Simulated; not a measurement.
# Cu2Te: the cost of one run

Method: DFT PBE, scalar-relativistic, plane waves, PAW.

The COD entry's cell or inner coordinates are ideal or old and differ from later refinements, so a difference from it is no clean test against experiment.

2 further runs of the same task are left out: 2 that didn't finish.

## (1) The starting structure

The structure is cubic, space group Pn-3m (No. 224). Conventional cell: a = 4.298 Å, b = 4.298 Å, c = 4.298 Å, α = 90.00°, β = 90.00°, γ = 90.00°. Cu (site symmetry -3m) is surrounded by 2 O at 1.86 Å. Around O (site symmetry -43m) lie 4 Cu at 1.86 Å.

As a file:

```cif
data_structure
_symmetry_space_group_name_H-M 'P 1'
_symmetry_Int_Tables_number 1
_cell_length_a 4.2982
_cell_length_b 4.2982
_cell_length_c 4.2982
_cell_angle_alpha 90.000
_cell_angle_beta 90.000
_cell_angle_gamma 90.000
_cell_volume 79.41
loop_
_atom_site_label
_atom_site_type_symbol
_atom_site_fract_x
_atom_site_fract_y
_atom_site_fract_z
_atom_site_occupancy
Cu1 Cu 0.25000 0.25000 0.25000 1
Cu2 Cu 0.25000 0.75000 0.75000 1
Cu3 Cu 0.75000 0.75000 0.25000 1
Cu4 Cu 0.75000 0.25000 0.75000 1
O1 O 0.00000 0.00000 0.00000 1
O2 O 0.50000 0.50000 0.50000 1
```

It is the result of an earlier relaxation at this level (volume 13.23 Å³/atom; gap on the mesh: 0.48 eV).

## (2) The substitution O → Te

The start of Cu2Te: fractional positions of relaxed Cu2O, cell scaled by 1.140, a guess from tabulated radii.

## (3) Quick check of gap, pressure and forces (Cu2Te)

Contents of input.yaml:

```yaml
crystal:
  lattice:
    - [4.8993836849, 0.0, 0.0]
    - [0.0, 4.8993836849, 0.0]
    - [0.0, 0.0, 4.8993836849]
  atoms:
    - { symbol: Cu, position: [0.25, 0.25, 0.25] }
    - { symbol: Cu, position: [0.25, 0.75, 0.75] }
    - { symbol: Cu, position: [0.75, 0.75, 0.25] }
    - { symbol: Cu, position: [0.75, 0.25, 0.75] }
    - { symbol: Te, position: [0.0, 0.0, 0.0] }
    - { symbol: Te, position: [0.5, 0.5, 0.5] }
basis:
  ecutwfc: 420
kpoints:
  mp_grid: { grid: [4, 4, 4] }
hamiltonian:
  xc: pbe
scf:
  occupations: { method: gaussian, width: 0.1 }
output:
  forces: true
  stress: true
  eigenvalues: true
```

The run is started by

```
> dft run input.yaml --threads 1 --pin off --max-ram 2560MiB --backend cpu --events-out ev --progress --plain --runs-dir out
```

What time and memory should one allow on 1 thread of Arm Neoverse V2, shared host?

About 4.9 s, with a peak of 0.39 GiB.
